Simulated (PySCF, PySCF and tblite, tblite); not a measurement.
# C5H6O2: conformers and averaged spectra, part 2 of 4

PySCF and tblite. Atoms count from 0.

## 10. Shieldings, conformer 2: WP04/pcSseg-1 in chloroform

What the job is given:

```
{"job": {"xc": "WP04", "basis": "pcSseg-1", "solvent": "chloroform", "kind": "nmr", "pop": false}, "charge": 0, "multiplicity": 1}
C     -2.575294     0.708045     0.282643
C     -1.670937     0.096890    -0.475771
O     -0.428948    -0.190124     0.017963
C      0.457717    -0.819354    -0.793272
O      0.211903    -1.135339    -1.926453
C      1.749645    -1.068179    -0.122968
C      2.019556    -0.734598     1.141583
H     -2.354387     0.995537     1.312940
H     -3.561370     0.927531    -0.127652
H     -1.827585    -0.216994    -1.510832
H      2.484119    -1.564557    -0.762347
H      2.995647    -0.947455     1.584542
H      1.269985    -0.240545     1.764718
```

Log:

```text
coarse grid: 11328 points
cycle   1  E = -351.8343374745  dE =  1.055e+00  |g| = 1.250e+00  |ddm| = 3.359e+00
cycle   2  E = -351.1687518333  dE =  6.656e-01  |g| = 2.203e+00  |ddm| = 2.270e+00
cycle   3  E = -352.0674642835  dE = -8.987e-01  |g| = 4.602e-01  |ddm| = 1.792e+00
cycle   4  E = -352.1068447799  dE = -3.938e-02  |g| = 1.574e-01  |ddm| = 3.709e-01
cycle   5  E = -352.1103809242  dE = -3.536e-03  |g| = 5.606e-02  |ddm| = 1.043e-01
cycle   6  E = -352.1110215490  dE = -6.406e-04  |g| = 1.210e-02  |ddm| = 3.978e-02
cycle   7  E = -352.1110511235  dE = -2.957e-05  |g| = 5.067e-03  |ddm| = 1.092e-02
cycle   8  E = -352.1110569681  dE = -5.845e-06  |g| = 1.209e-03  |ddm| = 3.664e-03
final grid: 110688 points
cycle   9  E = -352.2028545925  dE = -5.034e-05  |g| = 9.764e-03  |ddm| = 3.806e-02
cycle  10  E = -352.2028237323  dE =  3.086e-05  |g| = 1.598e-02  |ddm| = 1.566e-02
cycle  11  E = -352.2028733172  dE = -4.958e-05  |g| = 2.698e-03  |ddm| = 1.076e-02
cycle  12  E = -352.2028746007  dE = -1.284e-06  |g| = 6.202e-04  |ddm| = 1.772e-03
cycle  13  E = -352.2028746619  dE = -6.113e-08  |g| = 2.021e-04  |ddm| = 4.736e-04
cycle  14  E = -352.2028746693  dE = -7.486e-09  |g| = 6.706e-05  |ddm| = 1.648e-04
cycle  15  E = -352.2028746703  dE = -9.651e-10  |g| = 1.774e-05  |ddm| = 5.166e-05
converged SCF energy = -352.2028746703

GIAO shielding tensors (ppm)
atom      isotropic    diamagn.    paramagn.     s11        s22        s33       span
  0 C       70.506     256.836    -186.330    -31.349     89.071    153.795    185.145
  1 C       24.356     252.730    -228.374    -88.704     51.269    110.502    199.206
  2 O       77.714     407.977    -330.263    -89.070     99.844    222.367    311.437
  3 C        6.128     252.608    -246.481    -96.060     55.653     58.789    154.849
  4 O      -78.504     406.002    -484.506   -319.694   -218.691    302.873    622.567
  5 C       38.560     255.901    -217.341    -67.220     57.141    125.759    192.979
  6 C       29.018     257.162    -228.145    -97.752     26.241    158.564    256.316
  7 H       26.493      32.432      -5.939     24.361     24.863     30.256      5.895
  8 H       26.763      27.521      -0.758     25.406     25.471     29.413      4.007
  9 H       24.018      31.341      -7.323     20.784     22.782     28.487      7.703
 10 H       25.619      28.634      -3.015     23.646     24.577     28.635      4.989
 11 H       25.212      26.788      -1.576     22.725     24.947     27.964      5.239
 12 H       24.798      33.504      -8.706     21.967     23.595     28.833      6.866
```

Wall time 12 s (1 thread of Arm Neoverse V2, shared host); peak memory 0.89 GiB.

In short: HOMO -8.46 eV, LUMO -3.84 eV; dipole 2.85 D.

## 11. Single-point energy, conformer 2: B3LYP/def2-TZVP in chloroform

Changed since step 10:

```diff
@@ -1,2 +1,2 @@
-{"job": {"xc": "WP04", "basis": "pcSseg-1", "solvent": "chloroform", "kind": "nmr", "pop": false}, "charge": 0, "multiplicity": 1}
+{"job": {"xc": "B3LYP", "basis": "def2-TZVP", "solvent": "chloroform", "kind": "sp"}, "charge": 0, "multiplicity": 1}
 C     -2.575294     0.708045     0.282643
```

Log:

```text
coarse grid: 11328 points
cycle   1  E = -344.5335428868  dE =  1.076e+00  |g| = 9.709e-01  |ddm| = 2.805e+00
cycle   2  E = -344.1334866876  dE =  4.001e-01  |g| = 1.757e+00  |ddm| = 2.040e+00
cycle   3  E = -344.6870761339  dE = -5.536e-01  |g| = 3.009e-01  |ddm| = 1.582e+00
cycle   4  E = -344.7033749642  dE = -1.630e-02  |g| = 9.732e-02  |ddm| = 2.342e-01
cycle   5  E = -344.7047273725  dE = -1.352e-03  |g| = 3.211e-02  |ddm| = 6.301e-02
cycle   6  E = -344.7049430602  dE = -2.157e-04  |g| = 6.791e-03  |ddm| = 2.056e-02
cycle   7  E = -344.7049519042  dE = -8.844e-06  |g| = 2.662e-03  |ddm| = 5.130e-03
final grid: 110688 points
cycle   8  E = -344.6996129809  dE = -5.394e-05  |g| = 7.132e-03  |ddm| = 1.060e-01
cycle   9  E = -344.6995940569  dE =  1.892e-05  |g| = 1.180e-02  |ddm| = 1.082e-02
cycle  10  E = -344.6996237125  dE = -2.966e-05  |g| = 1.362e-03  |ddm| = 7.332e-03
cycle  11  E = -344.6996240331  dE = -3.206e-07  |g| = 4.186e-04  |ddm| = 1.109e-03
cycle  12  E = -344.6996240560  dE = -2.286e-08  |g| = 2.317e-04  |ddm| = 3.473e-04
cycle  13  E = -344.6996240668  dE = -1.080e-08  |g| = 3.393e-05  |ddm| = 1.544e-04
cycle  14  E = -344.6996240670  dE = -2.273e-10  |g| = 9.701e-06  |ddm| = 3.118e-05
converged SCF energy = -344.6996240670
```

It took 15 s on 1 thread of Arm Neoverse V2, shared host; peak memory 0.95 GiB.

This run: HOMO -7.09 eV, LUMO -1.89 eV; dipole 2.82 D.

## 12. Shieldings, conformer 3: WP04/pcSseg-1 in chloroform

What the job is given:

```
{"job": {"xc": "WP04", "basis": "pcSseg-1", "solvent": "chloroform", "kind": "nmr", "pop": false}, "charge": 0, "multiplicity": 1}
C     -2.534736     0.520057     0.784143
C     -1.938389    -0.563835     0.287441
O     -0.612173    -0.789121     0.033200
C      0.373699     0.103936     0.279707
O      0.208775     1.197218     0.750281
C      1.678347    -0.473090    -0.118412
C      2.801648     0.229703     0.039881
H     -1.995505     1.420073     1.069945
H     -3.619330     0.480346     0.902224
H     -2.499773    -1.458680     0.007671
H      1.669009    -1.482073    -0.538117
H      3.775303    -0.174255    -0.246129
H      2.758757     1.236694     0.466466
```

Log:

```text
coarse grid: 11328 points
cycle   1  E = -351.8296499077  dE =  1.052e+00  |g| = 1.245e+00  |ddm| = 3.316e+00
cycle   2  E = -351.1445633800  dE =  6.851e-01  |g| = 2.217e+00  |ddm| = 2.354e+00
cycle   3  E = -352.0592136605  dE = -9.147e-01  |g| = 4.770e-01  |ddm| = 1.900e+00
cycle   4  E = -352.1013515761  dE = -4.214e-02  |g| = 1.557e-01  |ddm| = 3.752e-01
cycle   5  E = -352.1046554671  dE = -3.304e-03  |g| = 6.037e-02  |ddm| = 1.068e-01
cycle   6  E = -352.1053926043  dE = -7.371e-04  |g| = 1.437e-02  |ddm| = 4.356e-02
cycle   7  E = -352.1054375282  dE = -4.492e-05  |g| = 5.696e-03  |ddm| = 1.397e-02
cycle   8  E = -352.1054451972  dE = -7.669e-06  |g| = 1.160e-03  |ddm| = 4.150e-03
final grid: 110688 points
cycle   9  E = -352.1978198058  dE = -4.064e-05  |g| = 1.034e-02  |ddm| = 2.541e-02
cycle  10  E = -352.1977821564  dE =  3.765e-05  |g| = 1.760e-02  |ddm| = 1.697e-02
cycle  11  E = -352.1978405489  dE = -5.839e-05  |g| = 2.542e-03  |ddm| = 1.155e-02
cycle  12  E = -352.1978416957  dE = -1.147e-06  |g| = 6.095e-04  |ddm| = 1.678e-03
cycle  13  E = -352.1978417567  dE = -6.102e-08  |g| = 1.928e-04  |ddm| = 4.776e-04
cycle  14  E = -352.1978417631  dE = -6.371e-09  |g| = 7.517e-05  |ddm| = 1.584e-04
cycle  15  E = -352.1978417643  dE = -1.258e-09  |g| = 1.859e-05  |ddm| = 5.716e-05
cycle  16  E = -352.1978417644  dE = -8.106e-11  |g| = 7.147e-06  |ddm| = 1.797e-05
converged SCF energy = -352.1978417644

GIAO shielding tensors (ppm)
atom      isotropic    diamagn.    paramagn.     s11        s22        s33       span
  0 C       62.698     257.211    -194.513    -44.192     79.878    152.408    196.599
  1 C       20.289     249.430    -229.140    -86.365     59.043     88.190    174.554
  2 O       72.984     405.772    -332.788   -102.973     97.131    224.794    327.766
  3 C        1.333     253.853    -252.520    -97.720     48.649     53.069    150.789
  4 O      -71.950     408.232    -480.181   -322.872   -196.859    303.881    626.752
  5 C       38.081     256.061    -217.980    -72.230     58.236    128.238    200.468
  6 C       28.733     254.033    -225.300    -98.115     24.728    159.586    257.701
  7 H       25.090      33.144      -8.053     21.298     24.500     29.473      8.175
  8 H       26.619      26.997      -0.378     25.202     25.847     28.808      3.606
  9 H       25.303      29.265      -3.962     21.938     26.106     27.865      5.927
 10 H       25.514      31.568      -6.054     23.689     23.869     28.984      5.295
 11 H       25.360      26.905      -1.545     22.743     25.145     28.192      5.449
 12 H       24.750      30.853      -6.103     21.423     24.127     28.699      7.276
```

Run time: 12 s. Hardware: 1 thread of Arm Neoverse V2, shared host; peak memory 0.93 GiB.

This run: HOMO -8.52 eV, LUMO -3.81 eV; dipole 2.10 D.

## 13. Single-point energy, conformer 3: B3LYP/def2-TZVP in chloroform

Changed since step 12:

```diff
@@ -1,2 +1,2 @@
-{"job": {"xc": "WP04", "basis": "pcSseg-1", "solvent": "chloroform", "kind": "nmr", "pop": false}, "charge": 0, "multiplicity": 1}
+{"job": {"xc": "B3LYP", "basis": "def2-TZVP", "solvent": "chloroform", "kind": "sp"}, "charge": 0, "multiplicity": 1}
 C     -2.534736     0.520057     0.784143
```

Log:

```text
coarse grid: 11328 points
cycle   1  E = -344.5275586778  dE =  1.074e+00  |g| = 9.686e-01  |ddm| = 2.806e+00
cycle   2  E = -344.1152309676  dE =  4.123e-01  |g| = 1.770e+00  |ddm| = 2.126e+00
cycle   3  E = -344.6805628326  dE = -5.653e-01  |g| = 3.112e-01  |ddm| = 1.692e+00
cycle   4  E = -344.6978484582  dE = -1.729e-02  |g| = 9.567e-02  |ddm| = 2.356e-01
cycle   5  E = -344.6990943200  dE = -1.246e-03  |g| = 3.433e-02  |ddm| = 6.003e-02
cycle   6  E = -344.6993356770  dE = -2.414e-04  |g| = 7.887e-03  |ddm| = 2.210e-02
cycle   7  E = -344.6993482233  dE = -1.255e-05  |g| = 2.948e-03  |ddm| = 6.530e-03
cycle   8  E = -344.6993502050  dE = -1.982e-06  |g| = 6.290e-04  |ddm| = 2.287e-03
final grid: 110688 points
cycle   9  E = -344.6945513966  dE = -5.228e-05  |g| = 5.637e-03  |ddm| = 6.661e-02
cycle  10  E = -344.6945464822  dE =  4.914e-06  |g| = 7.489e-03  |ddm| = 7.601e-03
cycle  11  E = -344.6945579935  dE = -1.151e-05  |g| = 1.552e-03  |ddm| = 4.838e-03
cycle  12  E = -344.6945583827  dE = -3.892e-07  |g| = 3.547e-04  |ddm| = 1.256e-03
cycle  13  E = -344.6945583974  dE = -1.477e-08  |g| = 2.157e-04  |ddm| = 2.972e-04
cycle  14  E = -344.6945584057  dE = -8.289e-09  |g| = 3.565e-05  |ddm| = 1.402e-04
cycle  15  E = -344.6945584060  dE = -2.182e-10  |g| = 1.433e-05  |ddm| = 2.673e-05
converged SCF energy = -344.6945584060
```

Run time: 14 s. Hardware: 1 thread of Arm Neoverse V2, shared host; peak memory 0.95 GiB.

Key values: HOMO -7.17 eV, LUMO -1.86 eV; dipole 2.25 D.

## 14. Shieldings, conformer 4: WP04/pcSseg-1 in chloroform

What the job is given:

```
{"job": {"xc": "WP04", "basis": "pcSseg-1", "solvent": "chloroform", "kind": "nmr", "pop": false}, "charge": 0, "multiplicity": 1}
C     -2.478492    -0.038827    -1.147586
C     -1.807211     0.266989    -0.038006
O     -0.517385    -0.030463     0.312143
C      0.341024    -0.731040    -0.462754
O      0.078228    -1.171923    -1.549441
C      1.658884    -0.895357     0.189590
C      1.974123    -0.423732     1.398117
H     -2.047191    -0.604988    -1.969427
H     -3.512340     0.305212    -1.213813
H     -2.261451     0.836915     0.775907
H      2.374401    -1.454716    -0.418247
H      2.968346    -0.582131     1.823184
H      1.245798     0.133691     1.991970
```

Log:

```text
coarse grid: 11328 points
cycle   1  E = -351.8293391610  dE =  1.055e+00  |g| = 1.244e+00  |ddm| = 3.336e+00
cycle   2  E = -351.1714103297  dE =  6.579e-01  |g| = 2.186e+00  |ddm| = 2.248e+00
cycle   3  E = -352.0599166875  dE = -8.885e-01  |g| = 4.677e-01  |ddm| = 1.790e+00
cycle   4  E = -352.1007919328  dE = -4.088e-02  |g| = 1.519e-01  |ddm| = 3.749e-01
cycle   5  E = -352.1039366653  dE = -3.145e-03  |g| = 5.902e-02  |ddm| = 1.037e-01
cycle   6  E = -352.1046314232  dE = -6.948e-04  |g| = 1.450e-02  |ddm| = 4.276e-02
cycle   7  E = -352.1046778165  dE = -4.639e-05  |g| = 5.227e-03  |ddm| = 1.294e-02
cycle   8  E = -352.1046840591  dE = -6.243e-06  |g| = 1.166e-03  |ddm| = 3.652e-03
final grid: 110688 points
cycle   9  E = -352.1970315665  dE = -4.072e-05  |g| = 1.041e-02  |ddm| = 2.882e-02
cycle  10  E = -352.1969915867  dE =  3.998e-05  |g| = 1.782e-02  |ddm| = 1.719e-02
cycle  11  E = -352.1970527925  dE = -6.121e-05  |g| = 2.997e-03  |ddm| = 1.188e-02
cycle  12  E = -352.1970543944  dE = -1.602e-06  |g| = 6.285e-04  |ddm| = 1.911e-03
cycle  13  E = -352.1970544607  dE = -6.629e-08  |g| = 1.695e-04  |ddm| = 4.843e-04
cycle  14  E = -352.1970544655  dE = -4.803e-09  |g| = 7.534e-05  |ddm| = 1.461e-04
cycle  15  E = -352.1970544667  dE = -1.276e-09  |g| = 1.705e-05  |ddm| = 5.545e-05
cycle  16  E = -352.1970544668  dE = -6.332e-11  |g| = 7.045e-06  |ddm| = 1.666e-05
converged SCF energy = -352.1970544668

GIAO shielding tensors (ppm)
atom      isotropic    diamagn.    paramagn.     s11        s22        s33       span
  0 C       63.756     257.108    -193.351    -43.258     81.901    152.625    195.883
  1 C       20.585     250.503    -229.918    -86.151     59.781     88.123    174.275
  2 O       88.832     407.916    -319.084    -98.883    112.989    252.391    351.274
  3 C        2.978     253.881    -250.903    -97.537     52.625     53.845    151.382
  4 O     -103.230     407.277    -510.507   -363.373   -221.089    274.771    638.144
  5 C       36.829     255.836    -219.007    -68.575     56.265    122.796    191.371
  6 C       30.587     255.959    -225.372    -95.459     29.140    158.080    253.539
  7 H       25.171      32.672      -7.501     21.459     24.543     29.513      8.054
  8 H       26.652      27.492      -0.840     25.202     25.857     28.898      3.696
  9 H       25.275      30.514      -5.240     21.770     26.075     27.980      6.210
 10 H       25.676      29.500      -3.823     23.833     24.441     28.755      4.922
 11 H       25.303      26.717      -1.414     22.801     25.050     28.059      5.258
 12 H       24.940      32.576      -7.636     21.906     23.931     28.983      7.077
```

It took 13 s on 1 thread of Arm Neoverse V2, shared host; peak memory 0.93 GiB.

Key values: HOMO -8.49 eV, LUMO -3.80 eV; dipole 2.97 D.

## 15. Single-point energy, conformer 4: B3LYP/def2-TZVP in chloroform

Changed since step 14:

```diff
@@ -1,2 +1,2 @@
-{"job": {"xc": "WP04", "basis": "pcSseg-1", "solvent": "chloroform", "kind": "nmr", "pop": false}, "charge": 0, "multiplicity": 1}
+{"job": {"xc": "B3LYP", "basis": "def2-TZVP", "solvent": "chloroform", "kind": "sp"}, "charge": 0, "multiplicity": 1}
 C     -2.478492    -0.038827    -1.147586
```

Log:

```text
coarse grid: 11328 points
cycle   1  E = -344.5274761501  dE =  1.076e+00  |g| = 9.670e-01  |ddm| = 2.794e+00
cycle   2  E = -344.1306751009  dE =  3.968e-01  |g| = 1.746e+00  |ddm| = 1.912e+00
cycle   3  E = -344.6801193461  dE = -5.494e-01  |g| = 3.071e-01  |ddm| = 1.484e+00
cycle   4  E = -344.6971389132  dE = -1.702e-02  |g| = 9.394e-02  |ddm| = 2.360e-01
cycle   5  E = -344.6983472888  dE = -1.208e-03  |g| = 3.376e-02  |ddm| = 5.933e-02
cycle   6  E = -344.6985793870  dE = -2.321e-04  |g| = 7.820e-03  |ddm| = 2.119e-02
cycle   7  E = -344.6985918546  dE = -1.247e-05  |g| = 2.784e-03  |ddm| = 6.120e-03
cycle   8  E = -344.6985935867  dE = -1.732e-06  |g| = 6.331e-04  |ddm| = 1.991e-03
final grid: 110688 points
cycle   9  E = -344.6936986820  dE = -5.316e-05  |g| = 5.729e-03  |ddm| = 7.826e-02
cycle  10  E = -344.6936929106  dE =  5.771e-06  |g| = 7.799e-03  |ddm| = 7.786e-03
cycle  11  E = -344.6937054715  dE = -1.256e-05  |g| = 1.795e-03  |ddm| = 5.008e-03
cycle  12  E = -344.6937060044  dE = -5.328e-07  |g| = 3.891e-04  |ddm| = 1.279e-03
cycle  13  E = -344.6937060239  dE = -1.950e-08  |g| = 2.047e-04  |ddm| = 3.119e-04
cycle  14  E = -344.6937060314  dE = -7.483e-09  |g| = 3.452e-05  |ddm| = 1.427e-04
cycle  15  E = -344.6937060316  dE = -2.138e-10  |g| = 1.361e-05  |ddm| = 2.631e-05
converged SCF energy = -344.6937060316
```

It took 15 s on 1 thread of Arm Neoverse V2, shared host; peak memory 0.94 GiB.

This run: HOMO -7.12 eV, LUMO -1.84 eV; dipole 3.03 D.

## 16. Couplings, conformer 1: B3LYP/pcJ-1

What the job is given:

```
{"job": {"xc": "B3LYP", "basis": "pcJ-1", "kind": "j"}, "charge": 0, "multiplicity": 1}
C     -2.921708     0.675322    -0.019290
C     -1.886537    -0.136543     0.171553
O     -0.633230     0.232126    -0.230853
C      0.394973    -0.622292    -0.001143
O      0.269095    -1.684594     0.546306
C      1.657301    -0.053113    -0.518676
C      2.799112    -0.735562    -0.410153
H     -2.798453     1.650401    -0.495379
H     -3.915630     0.365722     0.304671
H     -1.937975    -1.121491     0.641871
H      1.601706     0.933531    -0.985090
H      3.743330    -0.335751    -0.786142
H      2.802375    -1.721432     0.065378
```

Log:

```text
coarse grid: 11328 points
cycle   1  E = -344.3224626513  dE =  1.054e+00  |g| = 9.662e-01  |ddm| = 3.096e+00
cycle   2  E = -343.8514704235  dE =  4.710e-01  |g| = 1.856e+00  |ddm| = 1.962e+00
cycle   3  E = -344.4681789190  dE = -6.167e-01  |g| = 3.583e-01  |ddm| = 1.525e+00
cycle   4  E = -344.4911674926  dE = -2.299e-02  |g| = 1.107e-01  |ddm| = 2.871e-01
cycle   5  E = -344.4929399018  dE = -1.772e-03  |g| = 3.409e-02  |ddm| = 6.895e-02
cycle   6  E = -344.4931882605  dE = -2.484e-04  |g| = 7.506e-03  |ddm| = 2.559e-02
cycle   7  E = -344.4931980966  dE = -9.836e-06  |g| = 3.591e-03  |ddm| = 7.586e-03
cycle   8  E = -344.4932011764  dE = -3.080e-06  |g| = 7.593e-04  |ddm| = 3.107e-03
final grid: 110688 points
cycle   9  E = -344.5695457678  dE = -1.632e-04  |g| = 6.618e-03  |ddm| = 2.061e-02
cycle  10  E = -344.5695379478  dE =  7.820e-06  |g| = 8.921e-03  |ddm| = 9.348e-03
cycle  11  E = -344.5695529490  dE = -1.500e-05  |g| = 1.917e-03  |ddm| = 6.454e-03
cycle  12  E = -344.5695534361  dE = -4.870e-07  |g| = 9.265e-04  |ddm| = 1.693e-03
cycle  13  E = -344.5695535657  dE = -1.296e-07  |g| = 3.491e-04  |ddm| = 6.619e-04
cycle  14  E = -344.5695535887  dE = -2.299e-08  |g| = 3.699e-05  |ddm| = 2.345e-04
cycle  15  E = -344.5695535889  dE = -2.344e-10  |g| = 1.702e-05  |ddm| = 3.386e-05
converged SCF energy = -344.5695535889

Indirect spin-spin couplings (Hz)
  i      j    bonds     total        FC       PSO       DSO        SD
  0 C    1 C    1     91.567   100.597    -9.212     0.182         -
  0 C    2 O    2    -10.955   -11.842     0.871     0.017         -
  0 C    3 C    3      4.716     4.276     0.536    -0.095         -
  0 C    4 O    4     -0.167    -0.155    -0.055     0.043         -
  0 C    5 C    4     -0.314    -0.293     0.037    -0.058         -
  0 C    7 H    1    168.969   167.792     0.582     0.595         -
  0 C    8 H    1    174.912   173.715     0.644     0.553         -
  0 C    9 H    2      9.996    11.176    -0.638    -0.542         -
  1 C    2 O    1     22.707    19.341     3.506    -0.140         -
  1 C    3 C    2     -1.932    -1.725    -0.191    -0.016         -
  1 C    4 O    3     -3.134    -3.449     0.320    -0.005         -
  1 C    5 C    3      2.335     2.229     0.193    -0.087         -
  1 C    6 C    4      0.943     0.946     0.072    -0.075         -
  1 C    7 H    2     -7.505    -5.768    -1.303    -0.434         -
  1 C    8 H    2      9.071    10.761    -1.303    -0.387         -
  1 C    9 H    1    197.183   196.424    -0.295     1.054         -
  1 C   10 H    4      0.315     0.345     0.277    -0.307         -
  1 C   11 H    5      0.497     0.520     0.251    -0.273         -
  2 O    3 C    1     33.415    27.253     6.345    -0.182         -
  2 O    5 C    2    -25.654   -25.885     0.255    -0.024         -
  2 O    6 C    3     -4.380    -3.736    -0.687     0.043         -
  2 O    7 H    3     -3.593    -3.880     0.345    -0.059         -
  2 O    8 H    3    -11.995   -12.213    -0.052     0.270         -
  2 O    9 H    2     -1.667    -1.723    -0.092     0.148         -
  2 O   10 H    3     -0.425    -0.472     0.199    -0.152         -
  2 O   11 H    4     -1.630    -1.500    -0.286     0.156         -
  2 O   12 H    4      0.229     0.229    -0.165     0.166         -
  3 C    4 O    1     29.123    16.087    13.152    -0.115         -
  3 C    5 C    1     81.948    83.971    -2.358     0.334         -
  3 C    6 C    2      1.447     1.163     0.267     0.016         -
  3 C    7 H    4     -0.469    -0.522     0.337    -0.284         -
  3 C    8 H    4      0.735     0.721     0.346    -0.332         -
  3 C    9 H    3      4.094     4.540    -0.569     0.123         -
  3 C   10 H    2      3.312     3.572    -0.261    -0.000         -
  3 C   11 H    3     15.298    15.354     0.303    -0.359         -
  3 C   12 H    3      8.403     8.600    -0.355     0.158         -
  4 O    5 C    2     -2.236    -2.433     0.159     0.037         -
  4 O    6 C    3     -1.579    -1.420    -0.169     0.010         -
  4 O    7 H    5     -0.289    -0.385    -0.083     0.180         -
  4 O    9 H    4      0.457     0.254     0.447    -0.244         -
  4 O   10 H    3     -1.708    -1.921    -0.130     0.344         -
  4 O   12 H    4      0.300     0.301     0.148    -0.149         -
  5 C    6 C    1     76.009    86.020   -10.165     0.154         -
  5 C    7 H    5      0.597     0.605     0.099    -0.107         -
  5 C    8 H    5      0.969     0.986     0.232    -0.248         -
  5 C    9 H    4     -0.321    -0.291     0.291    -0.321         -
  5 C   10 H    1    173.285   172.290     0.113     0.881         -
  5 C   11 H    2      0.928     2.690    -1.284    -0.478         -
  5 C   12 H    2     -4.049    -2.118    -1.510    -0.421         -
  6 C   10 H    2      0.211     1.925    -1.174    -0.540         -
  6 C   11 H    1    171.007   170.468     0.034     0.505         -
  6 C   12 H    1    172.299   171.830    -0.105     0.574         -
  7 H    8 H    2     -0.536    -0.799     3.861    -3.598         -
  7 H    9 H    3     15.578    16.011     2.710    -3.144         -
  8 H    9 H    3      7.689     8.004     0.275    -0.590         -
  8 H   10 H    6     -0.160    -0.087     0.811    -0.884         -
  9 H   11 H    6     -0.154    -0.065     0.956    -1.044         -
 10 H   11 H    3     11.362    11.751     0.312    -0.701         -
 10 H   12 H    3     18.744    19.262     2.618    -3.136         -
 11 H   12 H    2      2.336     2.181     3.647    -3.493         -
```

Wall time 34 s (1 thread of Arm Neoverse V2, shared host); peak memory 1 GiB.

Key values: HOMO -7.13 eV, LUMO -1.92 eV; dipole 1.63 D.

[end of part 2 of 4]
